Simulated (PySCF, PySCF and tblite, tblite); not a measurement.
**C₆H₁₁N: a path driven as pyramidal inversion, and NMR exchange**

How fast is pyramidal inversion in C₆H₁₁N (`C=CC[C@H]1CCN1`), and when do the exchanging lines merge?

Programs: PySCF 2.14.0 with density-fitted response routines of our own, and tblite 0.8.0. All values are computed, except where a source is named. Atoms count from 0 throughout.

## 1. The molecule as given

18 atoms, charge 0, multiplicity 1; geometry from: force field or distance geometry start.

Bonds of the start (Å): C0–C1 1.35, C0–H7 1.09, C0–H8 1.08, C1–C2 1.50, C1–H9 1.08, C2–C3 1.55, C2–H10 1.10, C2–H11 1.10, C3–C4 1.55, C3–H12 1.09, C3–N6 1.48, C4–C5 1.54, C4–H13 1.08, C4–H14 1.10, C5–H15 1.11, C5–H16 1.09, C5–N6 1.48, N6–H17 1.01.

## 2. GFN2-xTB relaxation, start minimum

Job settings and geometry (Å):

```
{"job": {"xc": "GFN2-xTB", "basis": "xTB", "kind": "relax"}, "charge": 0, "multiplicity": 1}
C      2.647200     0.681400     0.866400
C      1.936200    -0.281700     0.253200
C      0.558100    -0.698200     0.661900
C     -0.394400    -0.560200    -0.554400
C     -1.901800    -0.725300    -0.236000
C     -1.926500     0.809000    -0.156500
N     -0.681200     0.836300    -0.957400
H      2.237200     1.254100     1.703900
H      3.648400     0.928500     0.539200
H      2.394200    -0.828500    -0.559100
H      0.190300    -0.103600     1.508500
H      0.570700    -1.743000     0.990400
H     -0.068300    -1.198400    -1.370200
H     -2.165200    -1.263000     0.666200
H     -2.484400    -1.117500    -1.080100
H     -1.804100     1.205200     0.873900
H     -2.778400     1.301100    -0.620500
H      0.013200     1.510000    -0.654900
```

Started as:

```bash
OMP_NUM_THREADS=1 python ens_run.py task.json out
```

The driver reads the study from task.json and runs its stages one after another.

Log:

```text
step      E/eV     max force
  0    -579.99650    1.619
  1    -580.02994    1.193
  2    -580.05327    0.289
  3    -580.06496    0.308
  4    -580.07104    0.250
  5    -580.07554    0.144
  6    -580.07869    0.115
  7    -580.08108    0.123
  8    -580.08264    0.109
  9    -580.08410    0.105
 10    -580.08586    0.132
 11    -580.08798    0.167
 12    -580.09012    0.142
 13    -580.09192    0.128
 14    -580.09349    0.111
 15    -580.09508    0.115
 16    -580.09660    0.116
 17    -580.09791    0.116
 18    -580.09904    0.095
 19    -580.10011    0.098
 20    -580.10114    0.087
 21    -580.10207    0.090
 22    -580.10289    0.098
 23    -580.10367    0.087
 24    -580.10447    0.071
 25    -580.10517    0.075
 26    -580.10579    0.073
 27    -580.10644    0.070
 28    -580.10721    0.074
 29    -580.10798    0.055
 30    -580.10855    0.056
 31    -580.10891    0.054
 32    -580.10920    0.039
 33    -580.10948    0.038
 34    -580.10970    0.032
 35    -580.10981    0.017
 36    -580.10987    0.015
 37    -580.10991    0.013
 38    -580.10995    0.016
 39    -580.10999    0.014
 40    -580.11003    0.015
 41    -580.11008    0.016
 42    -580.11013    0.016
 43    -580.11018    0.019
 44    -580.11024    0.023
 45    -580.11030    0.024
 46    -580.11036    0.018
 47    -580.11042    0.016
 48    -580.11048    0.016
 49    -580.11053    0.014
 50    -580.11057    0.012
 51    -580.11059    0.011
 52    -580.11061    0.011
 53    -580.11063    0.009
 54    -580.11064    0.007
 55    -580.11065    0.005
 56    -580.11066    0.007
 57    -580.11066    0.007
 58    -580.11067    0.007
 59    -580.11067    0.005
 60    -580.11068    0.004
 61    -580.11068    0.004
 62    -580.11068    0.004
 63    -580.11068    0.003
 64    -580.11068    0.002
```

Relaxing gained 0.114 eV and moved the atoms by 0.13 Å on average (rms).

## 3. Relaxed scan, inversion

Job settings and geometry (Å):

```
{"job": {"xc": "GFN2-xTB", "basis": "xTB", "coordinate": [["t", [17, 5, 3, 6], 0.3333333333333333], ["t", [5, 3, 17, 6], 0.3333333333333333], ["t", [3, 17, 5, 6], 0.3333333333333333]], "kind": "drive"}, "charge": 0, "multiplicity": 1}
C      2.607406     0.667181     0.838233
C      1.962834    -0.330929     0.262935
C      0.581096    -0.766740     0.628221
C     -0.388722    -0.527601    -0.535879
C     -1.871085    -0.693139    -0.161043
C     -1.957007     0.837746    -0.207800
N     -0.647215     0.877519    -0.861612
H      2.176683     1.227313     1.653208
H      3.596580     0.961904     0.531787
H      2.417529    -0.875234    -0.554502
H      0.235087    -0.217559     1.507076
H      0.578291    -1.834749     0.863326
H     -0.052937    -1.088363    -1.415362
H     -2.065024    -1.155647     0.803860
H     -2.461979    -1.184276    -0.928819
H     -2.000275     1.302473     0.783720
H     -2.746213     1.262264    -0.831895
H      0.026192     1.544154    -0.501128
```

Log:

```text
point  coordinate     E/eV
  0    -29.200     -580.06703
  1    -19.900     -579.97910
  2    -10.200     -579.90232
  3     -0.100     -579.87227
  4      9.900     -579.89026
  5     19.800     -579.96268
  6     29.000     -580.04129
  7     37.200     -580.07595
```

The highest point is number 3, 4.5 kcal/mol above the first.

## 4. Nudged elastic band, leg 1

The job, as its differences from that of step 3:

```diff
@@ -1,2 +1,2 @@
-{"job": {"xc": "GFN2-xTB", "basis": "xTB", "coordinate": [["t", [17, 5, 3, 6], 0.3333333333333333], ["t", [5, 3, 17, 6], 0.3333333333333333], ["t", [3, 17, 5, 6], 0.3333333333333333]], "kind": "drive"}, "charge": 0, "multiplicity": 1}
+{"job": {"xc": "GFN2-xTB", "basis": "xTB", "kind": "neb"}, "charge": 0, "multiplicity": 1}
 C      2.607406     0.667181     0.838233
```

Log:

```text
image   E - E0 / eV
  0       0.0000
  1       0.0448
  2       0.2392
  3       0.0868
  4       0.0388
  5       0.0324
  6       0.0298
```

The highest point is number 2, 5.5 kcal/mol above the first.

## 5. Saddle search, leg 1

Job settings and geometry (Å):

```
{"job": {"xc": "GFN2-xTB", "basis": "xTB", "kind": "saddle"}, "charge": 0, "multiplicity": 1}
C      2.634162     0.623946     0.744518
C      2.007735    -0.388864     0.175208
C      0.629073    -0.833661     0.535195
C     -0.366390    -0.458223    -0.578818
C     -1.852953    -0.666614    -0.224033
C     -2.025540     0.859211    -0.312953
N     -0.642597     0.943008    -0.679465
H      2.184196     1.185704     1.546917
H      3.619840     0.934275     0.441008
H      2.475755    -0.935160    -0.634185
H      0.312813    -0.354621     1.462789
H      0.605350    -1.918037     0.667573
H     -0.047436    -0.937048    -1.518768
H     -2.025832    -1.093142     0.760159
H     -2.417402    -1.222258    -0.967691
H     -2.271969     1.350908     0.639249
H     -2.740475     1.202505    -1.073422
H     -0.078330     1.708072    -0.983282
```

Log:

```text
step      E/eV     max force
  0    -579.87145   0.0388
  1    -579.87433   0.0843
  2    -579.87310   0.0193
  3    -579.87446   0.0269
  4    -579.87491   0.0668
  5    -579.87475   0.0114
  6    -579.87500   0.0081
  7    -579.87514   0.0267
  8    -579.87509   0.0037
lowest wavenumbers (cm-1): -602.9 56.4 78.2 149.4 208.5 360.3
```

Point group C1; 1 imaginary mode, 603i cm⁻¹, carried by H17, N6. Steps downhill from it reached both ends.

## 6. Shieldings, start: PBE0/pcSseg-1

Job settings and geometry (Å):

```
{"job": {"kind": "nmr", "xc": "PBE0", "basis": "pcSseg-1", "pop": false}, "charge": 0, "multiplicity": 1}
C      2.607406     0.667181     0.838233
C      1.962834    -0.330929     0.262935
C      0.581096    -0.766740     0.628221
C     -0.388722    -0.527601    -0.535879
C     -1.871085    -0.693139    -0.161043
C     -1.957007     0.837746    -0.207800
N     -0.647215     0.877519    -0.861612
H      2.176683     1.227313     1.653208
H      3.596580     0.961904     0.531787
H      2.417529    -0.875234    -0.554502
H      0.235087    -0.217559     1.507076
H      0.578291    -1.834749     0.863326
H     -0.052937    -1.088363    -1.415362
H     -2.065024    -1.155647     0.803860
H     -2.461979    -1.184276    -0.928819
H     -2.000275     1.302473     0.783720
H     -2.746213     1.262264    -0.831895
H      0.026192     1.544154    -0.501128
```

Log:

```text
coarse grid: 14400 points
cycle   1  E = -289.4721409829  dE =  8.626e-01  |g| = 4.185e-01  |ddm| = 3.688e+00
cycle   2  E = -289.4690854875  dE =  3.055e-03  |g| = 4.543e-01  |ddm| = 8.424e-01
cycle   3  E = -289.5186138331  dE = -4.953e-02  |g| = 5.863e-02  |ddm| = 4.449e-01
cycle   4  E = -289.5191706505  dE = -5.568e-04  |g| = 2.458e-02  |ddm| = 6.153e-02
cycle   5  E = -289.5193001222  dE = -1.295e-04  |g| = 5.435e-03  |ddm| = 2.521e-02
cycle   6  E = -289.5193061215  dE = -5.999e-06  |g| = 1.290e-03  |ddm| = 6.056e-03
final grid: 137336 points
cycle   7  E = -289.5611883372  dE = -4.089e-05  |g| = 9.511e-03  |ddm| = 3.291e-02
cycle   8  E = -289.5611776564  dE =  1.068e-05  |g| = 1.161e-02  |ddm| = 1.962e-02
cycle   9  E = -289.5612115657  dE = -3.391e-05  |g| = 1.336e-03  |ddm| = 1.103e-02
cycle  10  E = -289.5612119990  dE = -4.333e-07  |g| = 2.984e-04  |ddm| = 1.203e-03
cycle  11  E = -289.5612120189  dE = -1.990e-08  |g| = 9.312e-05  |ddm| = 2.917e-04
cycle  12  E = -289.5612120209  dE = -2.003e-09  |g| = 2.451e-05  |ddm| = 1.027e-04
cycle  13  E = -289.5612120210  dE = -1.372e-10  |g| = 4.693e-06  |ddm| = 2.512e-05
converged SCF energy = -289.5612120210

GIAO shielding tensors (ppm)
atom      isotropic    diamagn.    paramagn.     s11        s22        s33       span
  0 C       64.042     254.145    -190.103    -48.441     84.053    156.515    204.956
  1 C       40.783     256.813    -216.031    -78.507     43.328    157.527    236.034
  2 C      139.019     248.674    -109.655    122.216    139.686    155.154     32.937
  3 C      127.144     246.664    -119.520    111.241    121.462    148.730     37.490
  4 C      160.585     252.944     -92.359    145.863    156.157    179.735     33.872
  5 C      140.615     248.081    -107.466    118.189    130.138    173.517     55.328
  6 N      228.147     321.684     -93.536    185.635    229.797    269.010     83.374
  7 H       26.337      31.983      -5.646     22.836     25.751     30.423      7.587
  8 H       26.404      28.644      -2.241     23.491     25.380     30.341      6.849
  9 H       25.685      31.371      -5.686     23.382     25.414     28.258      4.876
 10 H       29.665      33.294      -3.628     26.328     30.432     32.237      5.910
 11 H       29.333      31.130      -1.797     25.622     28.168     34.208      8.586
 12 H       28.082      32.432      -4.349     23.789     27.417     33.040      9.251
 13 H       30.104      31.292      -1.188     26.719     28.565     35.028      8.308
 14 H       29.093      30.600      -1.507     26.003     26.809     34.466      8.464
 15 H       28.014      30.648      -2.634     24.816     26.093     33.133      8.317
 16 H       28.062      28.828      -0.766     24.472     25.432     34.284      9.813
 17 H       30.839      35.189      -4.351     24.029     29.928     38.558     14.529
```

Wall time 27 s (1 thread of AMD EPYC 7R43, shared host); peak memory 0.8 GiB.

This run: HOMO -6.24 eV, LUMO 0.33 eV; dipole 1.24 D.

## 7. Shieldings, saddle of leg 1: PBE0/pcSseg-1

Job settings and geometry (Å):

```
{"job": {"kind": "nmr", "xc": "PBE0", "basis": "pcSseg-1", "pop": false}, "charge": 0, "multiplicity": 1}
C      2.697032     0.578972     0.764505
C      2.012303    -0.371477     0.155833
C      0.634338    -0.799032     0.539078
C     -0.373385    -0.435637    -0.564990
C     -1.856677    -0.672998    -0.214246
C     -2.070423     0.843851    -0.353843
N     -0.678838     0.958861    -0.674431
H      2.299222     1.103724     1.617883
H      3.682946     0.870334     0.443770
H      2.432195    -0.880430    -0.703014
H      0.334452    -0.309774     1.466806
H      0.607632    -1.882421     0.683261
H     -0.050880    -0.905581    -1.508874
H     -2.020053    -1.062987     0.786779
H     -2.402710    -1.275626    -0.934564
H     -2.378787     1.356724     0.568311
H     -2.757036     1.138946    -1.159839
H     -0.111331     1.744550    -0.912424
```

Log:

```text
coarse grid: 14400 points
cycle   1  E = -289.4628079843  dE =  9.186e-01  |g| = 4.292e-01  |ddm| = 3.704e+00
cycle   2  E = -289.4537264019  dE =  9.082e-03  |g| = 4.927e-01  |ddm| = 8.306e-01
cycle   3  E = -289.5114336385  dE = -5.771e-02  |g| = 5.330e-02  |ddm| = 4.678e-01
cycle   4  E = -289.5118877981  dE = -4.542e-04  |g| = 2.591e-02  |ddm| = 6.731e-02
cycle   5  E = -289.5120360722  dE = -1.483e-04  |g| = 3.799e-03  |ddm| = 2.478e-02
cycle   6  E = -289.5120388636  dE = -2.791e-06  |g| = 1.002e-03  |ddm| = 4.010e-03
final grid: 137336 points
cycle   7  E = -289.5541612709  dE = -3.965e-05  |g| = 9.345e-03  |ddm| = 3.152e-02
cycle   8  E = -289.5541511472  dE =  1.012e-05  |g| = 1.141e-02  |ddm| = 1.908e-02
cycle   9  E = -289.5541838162  dE = -3.267e-05  |g| = 1.318e-03  |ddm| = 1.061e-02
cycle  10  E = -289.5541842292  dE = -4.130e-07  |g| = 2.895e-04  |ddm| = 1.173e-03
cycle  11  E = -289.5541842476  dE = -1.843e-08  |g| = 1.041e-04  |ddm| = 2.953e-04
cycle  12  E = -289.5541842501  dE = -2.451e-09  |g| = 2.753e-05  |ddm| = 1.141e-04
cycle  13  E = -289.5541842502  dE = -1.653e-10  |g| = 5.806e-06  |ddm| = 2.867e-05
converged SCF energy = -289.5541842502

GIAO shielding tensors (ppm)
atom      isotropic    diamagn.    paramagn.     s11        s22        s33       span
  0 C       64.948     253.709    -188.761    -46.516     84.493    156.866    203.382
  1 C       41.212     256.521    -215.310    -79.047     45.424    157.258    236.304
  2 C      134.672     247.512    -112.840    117.551    134.993    151.471     33.921
  3 C      124.645     244.718    -120.073    110.111    118.535    145.290     35.179
  4 C      159.881     253.206     -93.325    146.237    153.920    179.486     33.249
  5 C      138.664     244.527    -105.864    120.898    126.056    169.036     48.138
  6 N      245.118     324.207     -79.089    177.019    250.217    308.118    131.099
  7 H       26.320      31.948      -5.627     22.883     25.665     30.413      7.531
  8 H       26.477      28.631      -2.154     23.556     25.528     30.347      6.792
  9 H       25.739      31.287      -5.548     23.371     25.521     28.326      4.955
 10 H       29.713      32.907      -3.194     26.492     30.519     32.130      5.638
 11 H       29.376      31.156      -1.779     25.920     28.405     33.804      7.884
 12 H       27.591      31.986      -4.395     23.570     27.148     32.054      8.484
 13 H       29.878      31.419      -1.541     26.806     28.580     34.248      7.442
 14 H       29.235      30.288      -1.053     25.955     27.144     34.606      8.651
 15 H       27.638      29.078      -1.440     23.726     25.380     33.809     10.083
 16 H       27.589      28.105      -0.516     24.028     25.177     33.564      9.536
 17 H       31.154      35.606      -4.451     22.773     29.529     41.161     18.388
```

Run time: 35 s. Hardware: 1 thread of AMD EPYC 7R43, shared host; peak memory 0.81 GiB.

This run: HOMO -5.66 eV, LUMO 0.52 eV; dipole 0.43 D.

## 8. Shieldings, end: PBE0/pcSseg-1

Job settings and geometry (Å):

```
{"job": {"kind": "nmr", "xc": "PBE0", "basis": "pcSseg-1", "pop": false}, "charge": 0, "multiplicity": 1}
C      2.792073     0.476892     0.881545
C      2.034758    -0.380394     0.224275
C      0.662467    -0.795107     0.646364
C     -0.387097    -0.326248    -0.360602
C     -1.857504    -0.655295    -0.049238
C     -2.144566     0.828961    -0.306720
N     -0.708370     1.099345    -0.249293
H      2.460148     0.932800     1.799290
H      3.771830     0.758892     0.534486
H      2.386498    -0.821733    -0.700501
H      0.424206    -0.367138     1.620070
H      0.609816    -1.885802     0.711622
H     -0.096843    -0.644758    -1.372867
H     -2.013085    -0.949380     0.985164
H     -2.345248    -1.365342    -0.711992
H     -2.705324     1.362846     0.463585
H     -2.612952     1.012042    -1.281099
H     -0.323494     1.716547    -0.953674
```

Log:

```text
coarse grid: 14400 points
cycle   1  E = -289.4696895983  dE =  8.641e-01  |g| = 4.306e-01  |ddm| = 3.692e+00
cycle   2  E = -289.4632520252  dE =  6.438e-03  |g| = 4.803e-01  |ddm| = 8.893e-01
cycle   3  E = -289.5188309480  dE = -5.558e-02  |g| = 5.873e-02  |ddm| = 4.894e-01
cycle   4  E = -289.5193767934  dE = -5.458e-04  |g| = 2.668e-02  |ddm| = 6.430e-02
cycle   5  E = -289.5195302688  dE = -1.535e-04  |g| = 4.839e-03  |ddm| = 2.623e-02
cycle   6  E = -289.5195343582  dE = -4.089e-06  |g| = 2.105e-03  |ddm| = 5.130e-03
final grid: 137336 points
cycle   7  E = -289.5618209853  dE = -3.759e-05  |g| = 1.038e-02  |ddm| = 3.318e-02
cycle   8  E = -289.5618017052  dE =  1.928e-05  |g| = 1.362e-02  |ddm| = 2.193e-02
cycle   9  E = -289.5618484006  dE = -4.670e-05  |g| = 1.785e-03  |ddm| = 1.282e-02
cycle  10  E = -289.5618491883  dE = -7.877e-07  |g| = 2.826e-04  |ddm| = 1.445e-03
cycle  11  E = -289.5618492049  dE = -1.659e-08  |g| = 1.055e-04  |ddm| = 3.201e-04
cycle  12  E = -289.5618492074  dE = -2.498e-09  |g| = 2.726e-05  |ddm| = 1.217e-04
cycle  13  E = -289.5618492075  dE = -1.536e-10  |g| = 6.519e-06  |ddm| = 2.531e-05
converged SCF energy = -289.5618492075

GIAO shielding tensors (ppm)
atom      isotropic    diamagn.    paramagn.     s11        s22        s33       span
  0 C       63.843     252.961    -189.118    -48.480     82.833    157.174    205.655
  1 C       42.050     256.285    -214.236    -77.778     48.498    155.429    233.207
  2 C      134.956     246.701    -111.745    117.073    133.173    154.622     37.549
  3 C      126.383     246.216    -119.833    104.082    129.160    145.906     41.824
  4 C      159.599     251.781     -92.183    147.608    149.740    181.448     33.839
  5 C      141.675     247.426    -105.751    118.511    135.528    170.988     52.477
  6 N      218.892     319.299    -100.407    181.830    215.190    259.658     77.828
  7 H       26.221      31.409      -5.188     22.775     25.521     30.367      7.591
  8 H       26.437      28.463      -2.026     23.469     25.495     30.347      6.878
  9 H       25.792      31.423      -5.631     23.447     25.359     28.569      5.122
 10 H       29.512      32.601      -3.089     26.484     30.248     31.803      5.319
 11 H       29.398      30.905      -1.508     25.924     28.496     33.773      7.848
 12 H       27.910      32.966      -5.056     24.993     27.813     30.923      5.930
 13 H       29.733      31.446      -1.712     27.072     28.353     33.775      6.704
 14 H       29.559      30.511      -0.952     26.133     27.450     35.093      8.960
 15 H       28.204      28.854      -0.651     24.348     25.535     34.729     10.381
 16 H       28.013      29.488      -1.475     25.062     25.935     33.041      7.979
 17 H       30.749      34.117      -3.368     23.642     29.224     39.381     15.739
```

It took 28 s on 1 thread of AMD EPYC 7R43, shared host; peak memory 0.81 GiB.

In short: HOMO -6.32 eV, LUMO 0.58 eV; dipole 1.44 D.

(Continued in part 2 of 2.)
